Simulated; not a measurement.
# BCl: one candidate of a structure search

The task: take a trial cell of BCl to zero force and stress.

Program: an electronic-structure code. Level of theory: DFT PBE, scalar-relativistic, plane waves, PAW. These are calculated values, not measurements.

## (1) The system as given

Symmetry: Fm-3m, No. 225, cubic system. The conventional cell has a = 4.974 Å, b = 4.974 Å, c = 4.974 Å, α = 90.00°, β = 90.00°, γ = 90.00°. Around B (site symmetry m-3m) lie 6 Cl at 2.49 Å. Around Cl (site symmetry m-3m) lie 6 B at 2.49 Å.

Structure file:

```xyz
2
Lattice="0.0000 2.4870 2.4870 2.4870 0.0000 2.4870 2.4870 2.4870 0.0000" Properties=species:S:1:pos:R:3 pbc="T T T"
B     0.0000    0.0000    0.0000
Cl    2.4870    2.4870    2.4870
```

Recipe of the guess: species swapped into a database cell of LiCl (Fm-3m, No. 225), with B on the Li sites. Lengths come from tabulated atomic sizes and are only a guess.

## (2) A first look at the guess

File input.yaml:

```yaml
crystal:
  lattice:
    - [0.0, 2.48698514, 2.48698514]
    - [2.48698514, 0.0, 2.48698514]
    - [2.48698514, 2.48698514, 0.0]
  atoms:
    - { symbol: B, position: [0.0, 0.0, 0.0] }
    - { symbol: Cl, position: [0.5, 0.5, 0.5] }
basis:
  ecutwfc: 420
kpoints:
  mp_grid: { grid: [6, 6, 6] }
hamiltonian:
  xc: pbe
scf:
  occupations: { method: gaussian, width: 0.1 }
  lower_state_search: "off"
output:
  forces: true
  stress: true
  eigenvalues: true
```

Command:

```bash
$ dft run input.yaml --threads 1 --pin off --max-ram 2560MiB --backend cpu --events-out ev --progress --plain --runs-dir out
```

The program printed, cut to the lines that bear on the results:

```text
[...]
SCF converged after 6 iterations
Free energy (F): -1232.331323 eV
[...]
E sigma→0 (E₀):  -1232.331323 eV
Entropy (-TS):   -0.000000 eV (-0.000 meV/atom)
Fermi energy:    7.253044 eV
[...]
--- Forces (eV/Å), atoms counted from 1 ---
  atom   1  B     -0.00000000     0.00000000     0.00000000
  atom   2  Cl     0.00000000    -0.00000000     0.00000000
[...]
--- Stress (GPa, compression-positive) ---
        2.658157       0.000000      -0.000000
        0.000000       2.658157       0.000000
        0.000000      -0.000000       2.658157
  P = ⅓ Tr σ = 2.6582 GPa (26.582 kbar)
--- Band table (eV; the first three rows and the last of 16) ---
  k-point 0: bands = ["-11.2094", "2.6723", "2.6723", "2.6723", "2.8598", "10.4100", "10.4100", "10.4100", "14.6846"]
[...]
```

Wall time 1 s (1 thread of Intel Xeon at 2.70GHz, shared host); peak memory 0.28 GiB.

From the probe: pressure 2.7 GPa, largest force 0.00 eV/Å, gap on this mesh 0.60 eV. The coarse relaxation is skipped.

[end of part 1 of 3]
